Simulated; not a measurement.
# HfNb2F: the cost of one run

Method: DFT PBE, scalar-relativistic, plane waves, PAW.

## (1) Starting point

Symmetry: Cmmm, No. 65, orthorhombic system. The conventional cell has a = 5.672 Å, b = 8.022 Å, c = 4.055 Å, α = 90.00°, β = 90.00°, γ = 90.00°. Hf (site symmetry mmm) has 2 F at 2.03 Å as nearest neighbours. Nb (site symmetry m2m) has 1 Nb at 2.21 Å as nearest neighbours. Around F (site symmetry mmm) lie 2 Hf at 2.03 Å.

As a file:

```
Hf Nb F
1.0
     2.83622   -4.01081    0.00000
     2.83622    4.01081    0.00000
     0.00000    0.00000    4.05535
Hf Nb F
1 2 1
Direct
  0.50000 0.50000 0.50000
  0.86218 0.13782 0.50000
  0.13782 0.86218 0.50000
  0.50000 0.50000 0.00000
```

The cell was relaxed beforehand at this level, from a database cell with other species swapped in; it is a trial structure. At a tolerance of 0.05 Å it has space group Cmmm (No. 65); it has 23.07 Å³/atom, an uncorrected energy of +0.17 eV/atom over the elements.

## (2) Electronic structure at the relaxed geometry

File input.yaml:

```yaml
crystal:
  lattice:
    - [2.8362198498, -4.0108133056, 0.0]
    - [2.8362198498, 4.0108133056, 0.0]
    - [0.0, 0.0, 4.0553507419]
  atoms:
    - { symbol: Hf, position: [0.5, 0.5, 0.5] }
    - { symbol: Nb, position: [0.8621792146, 0.1378207854, 0.5] }
    - { symbol: Nb, position: [0.1378207854, 0.8621792146, 0.5] }
    - { symbol: F, position: [0.5, 0.5, 0.0] }
basis:
  ecutwfc: 420
kpoints:
  mp_grid: { grid: [10, 10, 12] }
  band_path:
    path:
      - [[0.0, 0.0, 0.0], [-0.5, 0.5, 0.0], [-0.37501292, 0.62498708, 0.0]]
      - [[0.37501292, 0.37501292, 0.0], [0.0, 0.0, 0.0], [0.0, 0.0, 0.5], [0.37501292, 0.37501292, 0.5]]
      - [[-0.37501292, 0.62498708, 0.5], [-0.5, 0.5, 0.5], [-0.5, 0.5, 0.0]]
      - [[0.0, 0.0, 0.0], [0.0, 0.5, 0.0], [0.0, 0.5, 0.5], [0.0, 0.0, 0.5], [-0.5, 0.5, 0.5]]
    npoints: 14
hamiltonian:
  xc: pbe
scf:
  occupations: { method: gaussian, width: 0.1 }
  n_extra_bands: 10
output:
  forces: true
  stress: true
  eigenvalues: true
  populations: true
  dos: { projected: true, de: 0.02, nscf_kmesh: { grid: [12, 12, 15] } }
  bader: true
```

Launch:

```console
dft run input.yaml --threads 1 --pin off --max-ram 2560MiB --backend cpu --events-out ev --progress --plain --runs-dir out
```

**Question.** How long does this run take on 1 thread of AMD EPYC 9R45 (Zen 5), shared host, and how much memory does it need?

About 49 s, with a peak of 1.1 GiB.
